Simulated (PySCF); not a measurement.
# NiH4O4−: ligand-field states

What do calculations give for the ligand-field states of NiH4O4−?

Computed with PySCF 2.14.0 and routines of our own; the level stands in each step. Atoms count from 0.

## 1. The system as given

9 atoms, charge -1, states of the metal's open shell are computed; geometry from: model geometry, bond lengths from ionic radii.

## 2. Ligand-field states: state-averaged CASSCF

What the job is given:

```
{"job": {"kind": "lf", "basis": {"metal": "x2c-TZVPall", "ligand": "x2c-SVPall"}, "nevpt": true}, "charge": -1, "metal": "Ni", "open_shell": "d7"}
Ni     0.000000     0.000000     0.000000
O      1.045004     1.045004     1.045004
H      0.791088     1.922458     1.356773
O     -1.045004    -1.045004     1.045004
H     -0.791088    -1.922458     1.356773
O     -1.045004     1.045004    -1.045004
H     -1.922458     0.791088    -1.356773
O      1.045004    -1.045004    -1.045004
H      1.922458    -0.791088    -1.356773
```

Level: state-averaged CASSCF of the metal d shell, SC-NEVPT2 on the averaged canonical orbitals, state-interaction spin-orbit coupling.

Started as:

```console
$ OMP_NUM_THREADS=1 python lf_run.py task.json out
```

This one command runs all jobs of the session in turn.

What it wrote:

```text
basis functions 124, electrons 65, active (7e, 5o)
stage 1: DIIS on the effective Fock matrix, level shift 0.30
cycle   1  E = -1810.9015808978  dE = -1.811e+03  max|g| = 4.262e+00
cycle   2  E = -1817.3233903425  dE = -6.422e+00  max|g| = 2.304e+00
cycle   3  E = -1819.1059969062  dE = -1.783e+00  max|g| = 2.434e+00
cycle   4  E = -1819.5642369261  dE = -4.582e-01  max|g| = 7.577e-01
cycle   5  E = -1820.3978231179  dE = -8.336e-01  max|g| = 4.837e-01
cycle   6  E = -1820.5435155336  dE = -1.457e-01  max|g| = 2.805e-01
cycle   7  E = -1820.4825207922  dE =  6.099e-02  max|g| = 3.191e-01
cycle   8  E = -1820.4523274826  dE =  3.019e-02  max|g| = 3.270e-01
cycle   9  E = -1820.4620366853  dE = -9.709e-03  max|g| = 3.053e-01
cycle  10  E = -1820.5991514105  dE = -1.371e-01  max|g| = 1.245e-01
cycle  11  E = -1820.6349665023  dE = -3.582e-02  max|g| = 3.592e-01
cycle  12  E = -1820.6226128034  dE =  1.235e-02  max|g| = 3.792e-01
cycle  13  E = -1820.6905685450  dE = -6.796e-02  max|g| = 7.754e-02
cycle  14  E = -1820.6301663510  dE =  6.040e-02  max|g| = 1.785e-01
cycle  15  E = -1818.9772300057  dE =  1.653e+00  max|g| = 1.265e+00
stage 2: quasi-Newton rotations from the point of smallest gradient
cycle  17  E = -1820.7220612968  dE = -3.149e-02  max|g| = 5.505e-02
cycle  18  E = -1820.7228086184  dE = -7.473e-04  max|g| = 1.029e-01
cycle  19  E = -1820.7272283395  dE = -4.420e-03  max|g| = 1.144e-02
cycle  20  E = -1820.7272978939  dE = -6.955e-05  max|g| = 2.283e-03
cycle  21  E = -1820.7273056548  dE = -7.761e-06  max|g| = 3.816e-04
cycle  22  E = -1820.7273060685  dE = -4.137e-07  max|g| = 1.728e-04
cycle  23  E = -1820.7273061683  dE = -9.984e-08  max|g| = 5.240e-05
cycle  24  E = -1820.7273061770  dE = -8.642e-09  max|g| = 1.813e-05
cycle  25  E = -1820.7273061777  dE = -7.346e-10  max|g| = 3.064e-06
converged average energy = -1820.7273061777

 mult deg   label        CASSCF/cm-1   NEVPT2/cm-1
   4   1   4B                  0.0           0.0
   4   2   4E               5254.3        7817.8
   4   1   4B               7971.5       13947.3
   4   1   4A              10174.7       15679.2
   4   2   4E              11115.4       17768.8
   2   2   2E              20616.8       18921.5
   2   1   2B              20654.1       19135.9
   2   1   2A              20889.8       19507.0
   2   1   2A              21140.6       19656.2
   2   1   2A              23019.2       23911.0
   2   2   2E              25229.1       26150.1
   2   1   2B              26117.6       26865.9
   4   1   4A              25258.0       26930.2
   2   2   2E              28081.8       27441.5
   4   2   4E              26222.3       28845.4
   2   2   2E              28814.7       29131.7
   2   1   2B              29240.1       31430.8
   2   1   2A              30477.3       32228.6
   2   1   2A              30279.7       32861.0
   2   1   2B              31419.7       33200.1
   2   1   2A              33160.4       35004.2
   2   2   2E              34015.4       36333.0
   2   1   2B              35429.7       37199.3
   2   1   2A              35391.2       39506.3
   2   2   2E              35541.4       40682.6
   2   2   2E              39237.5       44854.2
   2   1   2B              47574.3       45746.5
   2   1   2B              40388.4       46183.7
   2   1   2B              49493.6       47178.8
   2   2   2E              49236.2       47466.6
   2   1   2A              43165.6       50513.1
   2   1   2A              51315.0       51143.0
   2   2   2E              52081.9       52439.2
   2   1   2B              73525.2       67157.3
   2   1   2A              73718.8       67688.8
   2   2   2E              76370.7       71701.3
   2   1   2B              78259.6       75215.5

spin-orbit levels / cm-1
      0.00  x2  4B 0.99
     18.18  x2  4B 0.99
   7528.98  x2  4E 0.99
   7806.69  x2  4E 0.99
   7987.53  x2  4E 0.99
   8161.40  x2  4E 0.99
  13809.14  x2  4B 0.94 4E 0.04
  13952.71  x2  4B 0.96
  15523.94  x2  4A 0.86 4E 0.10
  15664.03  x2  4A 0.94 4E 0.03
  17493.67  x2  4E 0.92 2A 0.04
  17834.05  x2  4E 0.79 4A 0.10 2E 0.08
  17945.36  x2  4E 0.79 2E 0.12 4A 0.05
  18264.23  x2  4E 0.93
  18935.55  x2  2E 0.43 2B 0.39 4E 0.17
  18992.68  x2  2E 0.77 4E 0.10 2A 0.07
  19496.47  x2  2A 0.66 2A 0.30
  19614.05  x2  2B 0.55 2E 0.41
  20069.48  x2  2A 0.58 2A 0.27 2E 0.10
  24152.10  x2  2A 0.96
  26038.64  x2  2E 0.96
  26372.64  x2  2E 0.93 2B 0.05
  26603.31  x2  4A 0.63 2E 0.24 2B 0.10
  26836.40  x2  4A 0.83 2E 0.13
  26984.97  x2  2B 0.78 4A 0.14 2E 0.05
  27652.57  x2  2E 0.83 4A 0.12 4E 0.04
  27837.67  x2  2E 0.71 4A 0.18 4E 0.05
  28412.36  x2  4E 0.54 2E 0.41
  28624.45  x2  4E 0.98
  28670.54  x2  4E 0.69 2E 0.26
```

It took 7.4 s on 1 thread of Arm Neoverse V2, shared host; peak memory 0.3 GiB.

In short:

| quantity | value |
| --- | --- |
| spin-orbit constant ζ | 659 cm⁻¹ |

Powder susceptibility:

| T (K) | χT (cm³ K/mol) | μ(eff) |
| --- | --- | --- |
| 2 | 1.475 | 3.44 |
| 5 | 1.678 | 3.66 |
| 10 | 1.928 | 3.93 |
| 20 | 2.113 | 4.11 |
| 30 | 2.164 | 4.16 |
| 50 | 2.194 | 4.19 |
| 75 | 2.205 | 4.20 |
| 100 | 2.212 | 4.21 |
| 150 | 2.221 | 4.21 |
| 200 | 2.230 | 4.22 |
| 250 | 2.238 | 4.23 |
| 300 | 2.247 | 4.24 |

Orbitals, density, ELF and potential are computed afterwards from the orbital file.

The spin density lies nearest to Ni0 89 %.

## 3. Ligand-field states: state-averaged CASSCF (bond length × 0.92)

What the job is given:

```
{"job": {"kind": "lf", "basis": {"metal": "x2c-TZVPall", "ligand": "x2c-SVPall"}, "nevpt": true, "reuse": true}, "charge": -1, "metal": "Ni", "open_shell": "d7"}
Ni     0.000000     0.000000     0.000000
O      0.961404     0.961404     0.961404
H      0.707487     1.838858     1.273173
O     -0.961404    -0.961404     0.961404
H     -0.707487    -1.838858     1.273173
O     -0.961404     0.961404    -0.961404
H     -1.838858     0.707487    -1.273173
O      0.961404    -0.961404    -0.961404
H      1.838858    -0.707487    -1.273173
```

Method: state-averaged CASSCF of the metal d shell, SC-NEVPT2 on the averaged canonical orbitals, state-interaction spin-orbit coupling.

What it wrote:

```text
basis functions 124, electrons 65, active (7e, 5o)
start from the orbitals of the previous structure
stage 1: DIIS on the effective Fock matrix, level shift 0.30
cycle   1  E = -1817.4801049248  dE = -1.817e+03  max|g| = 6.937e+00
cycle   2  E = -1819.9246495808  dE = -2.445e+00  max|g| = 6.378e-01
cycle   3  E = -1820.0651594503  dE = -1.405e-01  max|g| = 1.111e+00
cycle   4  E = -1820.5670133197  dE = -5.019e-01  max|g| = 3.356e-01
cycle   5  E = -1820.6045836718  dE = -3.757e-02  max|g| = 1.338e-01
cycle   6  E = -1820.6129253362  dE = -8.342e-03  max|g| = 9.451e-02
cycle   7  E = -1820.4282529000  dE =  1.847e-01  max|g| = 3.072e-01
cycle   8  E = -1820.1004296118  dE =  3.278e-01  max|g| = 5.073e-01
cycle   9  E = -1819.8699099373  dE =  2.305e-01  max|g| = 6.884e-01
cycle  10  E = -1819.7044444329  dE =  1.655e-01  max|g| = 7.884e-01
cycle  11  E = -1819.5027551152  dE =  2.017e-01  max|g| = 9.225e-01
cycle  12  E = -1819.3365429634  dE =  1.662e-01  max|g| = 1.023e+00
cycle  13  E = -1819.0399160522  dE =  2.966e-01  max|g| = 1.171e+00
cycle  14  E = -1818.8373155923  dE =  2.026e-01  max|g| = 1.303e+00
cycle  15  E = -1818.7409721008  dE =  9.634e-02  max|g| = 1.325e+00
stage 2: quasi-Newton rotations from the point of smallest gradient
cycle  17  E = -1820.6219048519  dE = -8.980e-03  max|g| = 1.996e-01
cycle  18  E = -1820.6439892265  dE = -2.208e-02  max|g| = 3.961e-02
cycle  19  E = -1820.6454502431  dE = -1.461e-03  max|g| = 3.613e-03
cycle  20  E = -1820.6454972022  dE = -4.696e-05  max|g| = 1.038e-03
cycle  21  E = -1820.6455011451  dE = -3.943e-06  max|g| = 4.200e-04
cycle  22  E = -1820.6455015499  dE = -4.048e-07  max|g| = 8.350e-05
cycle  23  E = -1820.6455015851  dE = -3.519e-08  max|g| = 3.054e-05
cycle  24  E = -1820.6455015893  dE = -4.192e-09  max|g| = 6.759e-06
converged average energy = -1820.6455015893

 mult deg   label        CASSCF/cm-1   NEVPT2/cm-1
   4   1   4B                  0.0           0.0
   4   2   4E               7584.3       10030.8
   2   2   2E              19779.1       17460.5
   4   1   4B              11834.6       18172.6
   2   1   2B              20319.1       18393.7
   2   1   2A              20648.1       18501.4
   2   1   2A              20250.0       18541.3
   4   1   4A              14509.0       19642.4
   4   2   4E              15927.3       22383.8
   2   1   2A              24177.6       24439.4
   2   1   2B              26777.1       25548.6
   2   2   2E              26457.3       26272.2
   2   2   2E              28754.3       28284.6
   4   1   4A              28207.1       30352.2
   2   2   2E              30479.1       30890.3
   4   2   4E              29673.3       32940.9
   2   1   2A              32374.1       34862.7
   2   1   2B              33281.8       35018.1
   2   1   2B              31810.3       35531.5
   2   1   2A              32857.3       35611.5
   2   1   2A              36221.6       37926.1
   2   2   2E              36867.4       39088.5
   2   1   2B              38609.5       40323.4
   2   1   2A              39545.9       44070.7
   2   2   2E              40232.6       45652.6
   2   1   2B              48283.3       46977.6
   2   1   2B              50564.5       47758.4
   2   2   2E              50640.1       49305.3
   2   2   2E              44292.9       49879.1
   2   1   2B              46361.1       51657.1
   2   1   2A              54083.3       54294.2
   2   1   2A              49614.9       55837.9
   2   2   2E              55206.9       55953.0
   2   1   2B              74667.4       69007.0
   2   1   2A              75209.0       70695.4
   2   2   2E              78416.2       74472.3
   2   1   2B              80921.5       78767.0

spin-orbit levels / cm-1
      0.00  x2  4B 0.99
     12.77  x2  4B 0.99
   9722.53  x2  4E 0.99
   9990.86  x2  4E 0.99
  10174.32  x2  4E 0.99
  10341.20  x2  4E 0.99
  17095.74  x2  2E 0.63 4B 0.16 2B 0.16
  17230.46  x2  2E 0.82 4B 0.11
  17892.75  x2  4B 0.46 2E 0.32 2B 0.20
  18273.14  x2  4B 0.69 2A 0.18 2E 0.06
  18473.42  x2  2A 0.46 2A 0.33 4B 0.16
  18762.71  x2  2A 0.46 2A 0.45 2E 0.05
  18959.29  x2  2B 0.63 4B 0.34
  19597.23  x2  4A 0.91 4E 0.04
  19722.78  x2  4A 0.95 2E 0.03
  22287.29  x2  4E 0.94
  22501.66  x2  4E 0.94
  22589.68  x2  4E 0.95
  22791.10  x2  4E 0.96
  24677.11  x2  2A 0.95
  25682.11  x2  2B 0.94
  26277.20  x2  2E 0.97
  26526.18  x2  2E 0.97
  28358.05  x2  2E 0.94 4A 0.04
  28364.72  x2  2E 0.98
  30166.38  x2  4A 0.61 2E 0.35 2E 0.04
  30340.81  x2  4A 0.89 2E 0.08
  30961.07  x2  2E 0.59 4A 0.33 4E 0.07
  31097.83  x2  2E 0.83 4E 0.08 4A 0.07
  32703.06  x2  4E 0.97
```

Run time: 5.4 s. Hardware: 1 thread of Arm Neoverse V2, shared host; peak memory 0.3 GiB.

In short:

| quantity | value |
| --- | --- |
| spin-orbit constant ζ | 638 cm⁻¹ |

Powder susceptibility:

| T (K) | χT (cm³ K/mol) | μ(eff) |
| --- | --- | --- |
| 2 | 1.466 | 3.42 |
| 20 | 2.066 | 4.07 |
| 100 | 2.118 | 4.12 |
| 300 | 2.143 | 4.14 |

## 4. Ligand-field states: state-averaged CASSCF (bond length × 0.96)

What the job is given:

```
{"job": {"kind": "lf", "basis": {"metal": "x2c-TZVPall", "ligand": "x2c-SVPall"}, "nevpt": true, "reuse": true}, "charge": -1, "metal": "Ni", "open_shell": "d7"}
Ni     0.000000     0.000000     0.000000
O      1.003204     1.003204     1.003204
H      0.749287     1.880658     1.314973
O     -1.003204    -1.003204     1.003204
H     -0.749287    -1.880658     1.314973
O     -1.003204     1.003204    -1.003204
H     -1.880658     0.749287    -1.314973
O      1.003204    -1.003204    -1.003204
H      1.880658    -0.749287    -1.314973
```

Level: state-averaged CASSCF of the metal d shell, SC-NEVPT2 on the averaged canonical orbitals, state-interaction spin-orbit coupling.

What it wrote:

```text
basis functions 124, electrons 65, active (7e, 5o)
start from the orbitals of the previous structure
stage 1: DIIS on the effective Fock matrix, level shift 0.30
cycle   1  E = -1819.6934035335  dE = -1.820e+03  max|g| = 4.232e+00
cycle   2  E = -1820.6656370422  dE = -9.722e-01  max|g| = 2.955e-01
cycle   3  E = -1820.6336269626  dE =  3.201e-02  max|g| = 1.664e-01
cycle   4  E = -1820.6726808200  dE = -3.905e-02  max|g| = 9.377e-02
cycle   5  E = -1820.6804230710  dE = -7.742e-03  max|g| = 9.204e-02
cycle   6  E = -1820.6889896492  dE = -8.567e-03  max|g| = 7.692e-02
cycle   7  E = -1820.7003210283  dE = -1.133e-02  max|g| = 3.938e-02
cycle   8  E = -1820.6950671342  dE =  5.254e-03  max|g| = 3.761e-02
cycle   9  E = -1820.6270876579  dE =  6.798e-02  max|g| = 1.576e-01
cycle  10  E = -1820.0724161336  dE =  5.547e-01  max|g| = 6.045e-01
cycle  11  E = -1819.2671537381  dE =  8.053e-01  max|g| = 1.153e+00
cycle  12  E = -1818.7982504248  dE =  4.689e-01  max|g| = 1.508e+00
cycle  13  E = -1818.5489749752  dE =  2.493e-01  max|g| = 1.723e+00
cycle  14  E = -1818.3300887679  dE =  2.189e-01  max|g| = 1.849e+00
cycle  15  E = -1818.1740266931  dE =  1.561e-01  max|g| = 1.918e+00
stage 2: quasi-Newton rotations from the point of smallest gradient
cycle  17  E = -1820.7011063543  dE = -6.039e-03  max|g| = 3.873e-02
cycle  18  E = -1820.7013958247  dE = -2.895e-04  max|g| = 3.827e-02
cycle  19  E = -1820.7021955438  dE = -7.997e-04  max|g| = 1.404e-03
cycle  20  E = -1820.7022017712  dE = -6.227e-06  max|g| = 4.378e-04
cycle  21  E = -1820.7022027280  dE = -9.568e-07  max|g| = 1.771e-04
cycle  22  E = -1820.7022027793  dE = -5.137e-08  max|g| = 6.908e-05
cycle  23  E = -1820.7022027889  dE = -9.560e-09  max|g| = 1.043e-05
cycle  24  E = -1820.7022027892  dE = -3.261e-10  max|g| = 3.296e-06
converged average energy = -1820.7022027892

 mult deg   label        CASSCF/cm-1   NEVPT2/cm-1
   4   1   4B                  0.0           0.0
   4   2   4E               6290.6        8785.8
   4   1   4B               9677.6       15792.9
   4   1   4A              12127.1       17468.2
   2   2   2E              20299.0       18289.2
   2   1   2B              20527.2       18817.0
   2   1   2A              20916.2       19056.3
   2   1   2A              20685.3       19178.4
   4   2   4E              13282.5       19844.1
   2   1   2A              23573.1       24166.5
   2   1   2B              26555.7       26195.2
   2   2   2E              25859.4       26304.0
   2   2   2E              28361.4       27736.4
   4   1   4A              26524.4       28356.5
   2   2   2E              29536.7       29918.7
   4   2   4E              27704.5       30566.9
   2   1   2B              30277.8       33355.7
   2   1   2A              31266.8       33424.4
   2   1   2B              32264.6       33996.3
   2   1   2A              31467.9       34076.4
   2   1   2A              34518.8       36243.5
   2   2   2E              35311.8       37550.8
   2   1   2B              36824.9       38558.2
   2   1   2A              37210.7       41507.3
   2   2   2E              37596.8       42880.3
   2   1   2B              47887.6       46159.2
   2   2   2E              41489.2       47173.2
   2   1   2B              49988.8       47432.5
   2   2   2E              49834.5       48146.1
   2   1   2B              43057.4       48787.9
   2   1   2A              52502.5       52477.8
   2   1   2A              46105.0       53093.1
   2   2   2E              53423.0       53935.8
   2   1   2B              73988.3       67889.5
   2   1   2A              74270.3       68761.6
   2   2   2E              77223.4       72844.3
   2   1   2B              79394.6       76728.7

spin-orbit levels / cm-1
      0.00  x2  4B 0.99
     15.75  x2  4B 0.99
   8488.88  x2  4E 0.99
   8761.20  x2  4E 0.99
   8944.32  x2  4E 0.99
   9115.15  x2  4E 0.99
  15584.07  x2  4B 0.91 2B 0.04 4E 0.03
  15759.25  x2  4B 0.94
  17234.02  x2  4A 0.77 2E 0.09 4E 0.08
  17319.37  x2  4A 0.79 2E 0.16 4E 0.03
  18319.68  x2  2E 0.63 4A 0.18 2B 0.14
  18339.50  x2  2E 0.77 4A 0.14
  18836.68  x2  2A 0.45 2A 0.30 4E 0.21
  19136.01  x2  2B 0.80 2E 0.13
  19264.98  x2  2A 0.47 2A 0.38 4E 0.13
  19951.89  x2  4E 0.79 2A 0.09 2A 0.06
  20168.52  x2  4E 0.74 2A 0.10 2A 0.07
  20196.69  x2  4E 0.93 2E 0.04
  20344.93  x2  4E 0.95
  24398.58  x2  2A 0.96
  26240.35  x2  2E 0.97
  26264.83  x2  2B 0.94 2E 0.04
  26544.86  x2  2E 0.98
  27642.72  x2  2E 0.65 4A 0.28 2B 0.03
  27748.66  x2  2E 0.84 4A 0.15
  28466.72  x2  4A 0.81 2E 0.15
  28551.96  x2  4A 0.62 2E 0.29 2E 0.07
  29600.18  x2  2E 0.69 4E 0.25 4A 0.05
  29907.09  x2  2E 0.63 4E 0.34
  30340.29  x2  4E 0.99
```

Wall time 5.4 s (1 thread of Arm Neoverse V2, shared host); peak memory 0.3 GiB.

In short:

| quantity | value |
| --- | --- |
| spin-orbit constant ζ | 650 cm⁻¹ |

Powder susceptibility:

| T (K) | χT (cm³ K/mol) | μ(eff) |
| --- | --- | --- |
| 2 | 1.464 | 3.42 |
| 20 | 2.089 | 4.09 |
| 100 | 2.165 | 4.16 |
| 300 | 2.195 | 4.19 |

(Part 1 of 2 ends here.)
